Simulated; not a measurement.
# Nb3AlC2: the cost of one run

Computed with an electronic-structure code (DFT PBE, scalar-relativistic, plane waves, PAW, unless a step's input says otherwise).

2 further runs of the same task are left out: 1 that didn't finish, 1 set aside as unsound or not needed.

### 1 The structure to begin with

Symmetry: P4mm, No. 99, tetragonal system. The conventional cell has a = 4.264 Å, b = 4.264 Å, c = 5.696 Å, α = 90.00°, β = 90.00°, γ = 90.00°. Around Al (site symmetry 4mm) lie 6 Nb at 2.58 to 3.12 Å and 4 C at 2.92 Å. Around Nb (site symmetry 4mm) lie 4 C at 2.21 Å. Nb (site symmetry 4mm) is surrounded by 4 C at 2.26 Å. Nb (site symmetry 4mm) is surrounded by 1 Nb at 2.61 Å and 4 C at 2.82 Å. C (site symmetry 2mm) is surrounded by 6 Nb at 2.21 to 2.82 Å and 2 Al at 2.92 Å.

Coordinates:

```
CELL_PARAMETERS angstrom
4.26420 0.00000 0.00000
0.00000 4.26420 0.00000
0.00000 0.00000 5.69584
ATOMIC_POSITIONS crystal
Al 0.50000 0.50000 0.62032
Nb 0.50000 0.50000 0.07323
Nb 0.00000 0.00000 0.10331
Nb 0.00000 0.00000 0.64514
C 0.50000 0.00000 0.97014
C 0.00000 0.50000 0.97014
```

A structure generator made this guess: random cell by space group and Wyckoff sites (P4mm, No. 99). Lengths come from tabulated atomic sizes and are only a guess.

### 2 Probe: one point on a coarse mesh

Contents of input.yaml:

```yaml
crystal:
  lattice:
    - [4.26419782, 0.0, 0.0]
    - [0.0, 4.26419782, 0.0]
    - [0.0, 0.0, 5.69583588]
  atoms:
    - { symbol: Al, position: [0.5, 0.5, 0.62031905] }
    - { symbol: Nb, position: [0.5, 0.5, 0.07322532] }
    - { symbol: Nb, position: [0.0, 0.0, 0.10330903] }
    - { symbol: Nb, position: [0.0, 0.0, 0.64513529] }
    - { symbol: C, position: [0.5, 0.0, 0.97014402] }
    - { symbol: C, position: [0.0, 0.5, 0.97014402] }
basis:
  ecutwfc: 420
kpoints:
  mp_grid: { grid: [4, 4, 4] }
hamiltonian:
  xc: pbe
scf:
  occupations: { method: gaussian, width: 0.1 }
  lower_state_search: "off"
output:
  forces: true
  stress: true
  eigenvalues: true
```

Run with:

```console
dft run input.yaml --threads 1 --pin off --max-ram 2560MiB --backend cpu --events-out ev --progress --plain --runs-dir out
```

Q: Estimate wall time and peak memory on 1 thread of Intel Xeon at 2.70GHz, shared host.

About 6 s, with a peak of 0.35 GiB.
